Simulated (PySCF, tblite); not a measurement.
# C5H13B: geometry, infrared bands and NMR shifts

Aim: predict the infrared bands and NMR shifts of C5H13B (`CCB(C)CC`).

The runs use tblite 0.8.0 and PySCF 2.14.0, with density-fitted response routines of our own; the level of theory stands in each step. All values are computed, except where a source is named. Atoms count from 0, in the outputs and in this text.

### Step 1. The starting structure

19 atoms, charge 0, multiplicity 1; geometry from: force field or distance geometry start.

Bonds of the start (Å): C0–C1 1.51, C1–B2 1.61, B2–C3 1.58, B2–C4 1.57, C4–C5 1.51, C0–H6 1.10, C0–H7 1.12, C0–H8 1.12, C1–H9 1.11, C1–H10 1.10, C3–H11 1.11, C3–H12 1.11, C3–H13 1.11, C4–H14 1.10, C4–H15 1.12, C5–H16 1.13, C5–H17 1.11, C5–H18 1.10.

### Step 2. Relaxing the molecule with GFN2-xTB

The job: settings as JSON, then the geometry in Å.

```
{"job": {"kind": "relax", "xc": "GFN2-xTB", "basis": "xTB"}, "charge": 0, "multiplicity": 1}
C     -1.694600    -1.300000     0.493100
C     -1.515100    -0.186100    -0.513900
B     -0.116800     0.497100    -0.108400
C     -0.064500     2.041700     0.238300
C      1.157700    -0.144100    -0.773400
C      1.997300    -0.686500     0.356000
H     -2.745200    -1.597900     0.636100
H     -1.177300    -1.002500     1.443900
H     -1.131700    -2.188800     0.118500
H     -2.345500     0.548100    -0.498500
H     -1.445600    -0.583400    -1.539100
H      0.941100     2.413600    -0.048200
H     -0.868200     2.527800    -0.347900
H     -0.212700     2.152900     1.333700
H      0.908600    -0.898400    -1.527400
H      1.713800     0.713200    -1.225900
H      2.433100     0.218000     0.866400
H      1.320000    -1.204900     1.064200
H      2.835700    -1.310600     0.025000
```

Command:

```bash
OMP_NUM_THREADS=1 python probes_run.py task.json out
```

The driver reads the jobs from task.json and runs them one after another.

Output:

```text
step      E/eV     max force
  0    -503.89630    2.358
  1    -504.11957    1.779
  2    -504.29474    0.906
  3    -504.36616    0.553
  4    -504.42449    0.551
  5    -504.46330    0.523
  6    -504.51439    0.444
  7    -504.54492    0.385
  8    -504.56399    0.313
  9    -504.57691    0.227
 10    -504.58931    0.251
 11    -504.59874    0.258
 12    -504.60495    0.226
 13    -504.61016    0.203
 14    -504.61582    0.179
 15    -504.62096    0.145
 16    -504.62499    0.147
 17    -504.62843    0.128
 18    -504.63208    0.148
 19    -504.63604    0.134
 20    -504.63954    0.123
 21    -504.64235    0.118
 22    -504.64515    0.130
 23    -504.64830    0.153
 24    -504.65130    0.145
 25    -504.65397    0.116
 26    -504.65662    0.144
 27    -504.65947    0.160
 28    -504.66190    0.118
 29    -504.66324    0.087
 30    -504.66392    0.059
 31    -504.66455    0.069
 32    -504.66537    0.081
 33    -504.66623    0.084
 34    -504.66700    0.070
 35    -504.66781    0.076
 36    -504.66892    0.086
 37    -504.67049    0.098
 38    -504.67224    0.097
 39    -504.67356    0.074
 40    -504.67444    0.066
 41    -504.67522    0.064
 42    -504.67598    0.069
 43    -504.67661    0.054
 44    -504.67705    0.051
 45    -504.67732    0.035
 46    -504.67749    0.034
 47    -504.67761    0.038
 48    -504.67770    0.027
 49    -504.67779    0.018
 50    -504.67785    0.020
 51    -504.67794    0.023
 52    -504.67805    0.026
 53    -504.67821    0.028
 54    -504.67841    0.041
 55    -504.67865    0.045
 56    -504.67888    0.034
 57    -504.67909    0.029
 58    -504.67929    0.031
 59    -504.67950    0.039
 60    -504.67973    0.042
 61    -504.67998    0.035
 62    -504.68023    0.035
 63    -504.68049    0.037
 64    -504.68071    0.030
 65    -504.68088    0.028
 66    -504.68104    0.024
 67    -504.68123    0.031
 68    -504.68151    0.041
 69    -504.68188    0.051
 70    -504.68226    0.044
 71    -504.68259    0.046
 72    -504.68287    0.040
 73    -504.68313    0.037
 74    -504.68335    0.034
 75    -504.68351    0.025
 76    -504.68361    0.024
 77    -504.68370    0.021
 78    -504.68378    0.020
 79    -504.68385    0.027
 80    -504.68390    0.016
 81    -504.68394    0.012
 82    -504.68396    0.012
 83    -504.68399    0.013
 84    -504.68405    0.017
 85    -504.68416    0.020
 86    -504.68432    0.026
 87    -504.68453    0.029
 88    -504.68472    0.033
 89    -504.68486    0.026
 90    -504.68495    0.016
 91    -504.68500    0.012
 92    -504.68504    0.012
 93    -504.68507    0.012
 94    -504.68508    0.010
 95    -504.68510    0.009
```

Along the way: (not every step is listed)

```csv
step,energy from step 0 (eV),largest force (eV/Å)
0,0.0000,2.3578
1,-0.2233,1.7790
2,-0.3984,0.9064
3,-0.4699,0.5529
4,-0.5282,0.5515
5,-0.5670,0.5232
6,-0.6181,0.4442
7,-0.6486,0.3846
8,-0.6677,0.3131
16,-0.7287,0.1471
24,-0.7550,0.1449
32,-0.7691,0.0811
40,-0.7781,0.0664
48,-0.7814,0.0273
56,-0.7826,0.0337
64,-0.7844,0.0302
72,-0.7866,0.0403
80,-0.7876,0.0155
88,-0.7884,0.0331
90,-0.7887,0.0162
91,-0.7887,0.0117
92,-0.7887,0.0119
93,-0.7888,0.0124
94,-0.7888,0.0104
95,-0.7888,0.0094
```

Distances of close pairs at the start and the end, largest changes first:

```csv
bond,before (Å),after (Å),change (Å)
C5–H16,1.126,1.087,-0.039
C0–H7,1.123,1.088,-0.034
C0–H8,1.117,1.087,-0.030
C4–C5,1.508,1.536,+0.028
C0–C1,1.512,1.536,+0.024
C4–H15,1.118,1.094,-0.023
C3–H11,1.110,1.087,-0.022
C1–B2,1.608,1.587,-0.021
```

The final coordinates are the input of the step that follows.

### Step 3. Vibrational analysis with GFN2-xTB

The job: settings as JSON, then the geometry in Å.

```
{"job": {"kind": "ir", "xc": "GFN2-xTB", "basis": "xTB"}, "charge": 0, "multiplicity": 1}
C     -1.716405    -1.359451     0.402471
C     -1.584576    -0.091563    -0.454216
B     -0.143887     0.564062    -0.342073
C      0.002294     2.028708     0.219336
C      1.137060    -0.261381    -0.783370
C      2.094940    -0.540482     0.384253
H     -2.697880    -1.812091     0.274823
H     -1.585978    -1.119026     1.455586
H     -0.963159    -2.092607     0.125466
H     -2.384222     0.596619    -0.170975
H     -1.770923    -0.376416    -1.494505
H      1.009590     2.435756     0.174450
H     -0.659092     2.716258    -0.307078
H     -0.317059     2.058057     1.261389
H      0.882331    -1.215495    -1.249862
H      1.691281     0.312104    -1.532724
H      2.409368     0.387602     0.854690
H      1.604947    -1.153250     1.137688
H      2.981565    -1.068152     0.037192
```

Output:

```text
mode    cm-1     km/mol
  1       6.9      0.13
  2      43.1      0.02
  3      76.2      3.10
  4     162.1      0.01
  5     185.1      0.02
  6     208.0      0.05
  7     227.0      0.14
  8     300.6      0.10
  9     355.0      0.20
 10     462.5      7.42
 11     660.1      0.27
 12     750.8      3.71
 13     779.3      5.58
 14     820.1     86.18
 15     851.8      2.19
 16     956.1     18.56
 17     971.5     38.56
 18    1001.0     31.82
 19    1017.6     26.41
 20    1053.0      3.08
 21    1059.2     11.66
 22    1153.8    119.90
 23    1171.0    109.45
 24    1236.6     10.91
 25    1237.5     20.83
 26    1305.1     18.93
 27    1309.1     28.77
 28    1384.2     31.30
 29    1408.7      0.04
 30    1409.6      0.23
 31    1485.4      1.46
 32    1492.0      0.73
 33    1494.2      1.07
 34    1499.4      0.77
 35    1507.5      0.84
 36    1511.1      2.79
 37    1513.3      2.22
 38    1514.7      1.60
 39    2944.9     37.05
 40    2946.8     38.42
 41    2975.2     42.23
 42    2977.1     46.58
 43    2997.2     26.75
 44    3014.4      2.36
 45    3015.6     99.17
 46    3017.5     47.28
 47    3027.9     51.13
 48    3030.6     38.28
 49    3034.9     39.01
 50    3040.2     36.12
 51    3041.1     54.16
```

The strongest bands and the atoms that carry them (share of the mass-weighted mode):

```csv
cm⁻¹,km/mol,atoms
820,86.2,"B2 21 %, H12 16 %, H13 15 %, C3 10 %"
1154,119.9,B2 51 %
1171,109.5,B2 49 %
2977,46.6,H14 85 %
3016,99.2,"H18 65 %, H12 12 %"
3018,47.3,H6 78 %
3028,51.1,H7 79 %
3041,54.2,H16 78 %
```

### Step 4. Nuclear shieldings: PBE0/pcSseg-1

Settings changed since step 3:

```diff
@@ -1,2 +1,2 @@
-{"job": {"kind": "ir", "xc": "GFN2-xTB", "basis": "xTB"}, "charge": 0, "multiplicity": 1}
+{"job": {"kind": "nmr", "xc": "PBE0", "basis": "pcSseg-1"}, "charge": 0, "multiplicity": 1}
 C     -1.716405    -1.359451     0.402471
```

Level: GIAO PBE0/pcSseg-1 NMR shielding, non-relativistic, gas phase.

Output:

```text
coarse grid: 14576 points
cycle   1  E = -222.7937540878  dE =  2.504e-01  |g| = 5.223e-01  |ddm| = 3.542e+00
cycle   2  E = -222.7796185909  dE =  1.414e-02  |g| = 5.795e-01  |ddm| = 9.780e-01
cycle   3  E = -222.8685261901  dE = -8.891e-02  |g| = 2.777e-02  |ddm| = 5.272e-01
cycle   4  E = -222.8686720060  dE = -1.458e-04  |g| = 1.225e-02  |ddm| = 3.523e-02
cycle   5  E = -222.8687063922  dE = -3.439e-05  |g| = 3.827e-03  |ddm| = 1.318e-02
cycle   6  E = -222.8687100114  dE = -3.619e-06  |g| = 5.015e-04  |ddm| = 3.277e-03
final grid: 137088 points
cycle   7  E = -222.9020024551  dE = -4.607e-05  |g| = 9.192e-03  |ddm| = 2.786e-02
cycle   8  E = -222.9019967999  dE =  5.655e-06  |g| = 1.037e-02  |ddm| = 1.581e-02
cycle   9  E = -222.9020244041  dE = -2.760e-05  |g| = 3.390e-04  |ddm| = 8.438e-03
cycle  10  E = -222.9020244283  dE = -2.422e-08  |g| = 1.265e-04  |ddm| = 4.422e-04
cycle  11  E = -222.9020244320  dE = -3.742e-09  |g| = 3.899e-05  |ddm| = 1.326e-04
cycle  12  E = -222.9020244324  dE = -3.761e-10  |g| = 4.924e-06  |ddm| = 3.471e-05
converged SCF energy = -222.9020244324

GIAO shielding tensors (ppm)
atom      isotropic    diamagn.    paramagn.     s11        s22        s33       span
  0 C      177.788     247.994     -70.207    168.858    178.240    186.265     17.406
  1 C      161.316     251.555     -90.239    145.951    166.756    171.242     25.292
  2 B        9.699     187.934    -178.236    -45.776    -43.058    117.929    163.704
  3 C      173.126     253.168     -80.042    153.337    177.880    188.161     34.824
  4 C      163.250     251.670     -88.421    145.986    170.044    173.720     27.734
  5 C      176.981     247.633     -70.652    168.423    176.370    186.151     17.727
  6 H       30.354      28.681       1.673     25.760     27.737     37.566     11.806
  7 H       31.095      31.281      -0.186     27.055     29.269     36.960      9.905
  8 H       30.535      31.701      -1.167     25.833     30.107     35.664      9.831
  9 H       30.256      32.310      -2.053     26.463     29.427     34.879      8.416
 10 H       30.626      31.736      -1.109     27.324     28.530     36.026      8.702
 11 H       30.624      31.792      -1.168     26.432     30.348     35.091      8.659
 12 H       30.810      30.483       0.327     26.610     29.508     36.310      9.700
 13 H       30.957      31.362      -0.405     27.806     29.174     35.891      8.085
 14 H       30.085      33.308      -3.222     26.904     29.189     34.163      7.259
 15 H       30.651      31.691      -1.041     27.239     28.390     36.323      9.084
 16 H       30.598      30.949      -0.351     25.870     29.855     36.070     10.200
 17 H       31.094      31.494      -0.400     26.220     30.326     36.737     10.517
 18 H       30.314      28.746       1.568     25.905     27.533     37.503     11.598
```

It took 40 s on 1 thread of Arm Neoverse N1, shared host; peak memory 0.75 GiB.

Shifts follow as δ = σ(reference) − σ, with reference shieldings (ppm) from runs at the same level and on the same kind of geometry: ¹H TMS 31.72, ¹³C TMS 186.9, ¹¹B BF3·OEt2 100.1. The references are single molecules in the gas phase. Atoms listed in one row are averaged.

```csv
atoms,environment,σ (ppm),δ (ppm),δ scaled to CDCl3
"C1, C4",sp3 CH2 bonded to B,162.3,24.6,22.1
C3,methyl carbon bonded to B,173.1,13.8,11.6
"C0, C5",methyl carbon,177.4,9.5,7.4
"H9, H10, H14, H15",hydrogen on an sp3 CH2 bonded to B,30.40,1.31,1.34
"H6, H7, H8, H16, H17, H18",hydrogen on a methyl carbon,30.66,1.05,1.10
"H11, H12, H13",hydrogen on a methyl carbon bonded to B,30.80,0.92,0.97
B2,boron bonded to 3 C,9.7,90.4,–
```

The scaled column applies a straight-line fit of computed shieldings to shifts measured in CDCl3 (root-mean-square error 0.16 ppm for H, 1.9 ppm for C).

The run also stored atomic charges by several schemes (e):

```csv
atoms,Mulliken,IAO,Hirshfeld,ESP fit
"C0, C5",-0.30,-0.40,-0.11,-0.17
"C1, C4",-0.46,-0.40,-0.14,0.04
B2,0.47,0.36,0.22,0.30
C3,-0.50,-0.58,-0.20,-0.59
```

Mayer bond orders: C0–C1 1.05, C1–B2 0.99, B2–C3 1.06, B2–C4 0.99, C4–C5 1.05.

### Step 5. Outcome

| quantity | value |
| --- | --- |
| strongest single infrared mode (GFN2-xTB) | 1154 cm⁻¹, 120 km/mol |
| zero-point energy (GFN2-xTB) | 106.7 kcal/mol |
| ¹³C shifts against TMS (PBE0/pcSseg-1, means over atoms taken as alike) | 24.6, 13.8, 9.5 ppm |
| ¹H shifts against TMS (PBE0/pcSseg-1, means over atoms taken as alike) | 1.31, 1.05, 0.92 ppm |
| ¹¹B shifts against BF3·OEt2 (PBE0/pcSseg-1) | 90.4 ppm |

**Reading.** The optimisation took 95 steps and gained 0.789 eV; among the close pairs (by a distance rule), C5–H16 changed most, from 1.126 to 1.087 Å. All 51 modes are real, so the xTB geometry is a minimum. The strongest single mode, at 1154 cm⁻¹, moves mainly B2. Unscaled tight-binding wavenumbers are off by several per cent, some by more. Its intensities can rank the bands wrongly. At PBE0/pcSseg-1: The largest span, 164 ppm, is at B2, where the paramagnetic term is -178 ppm.
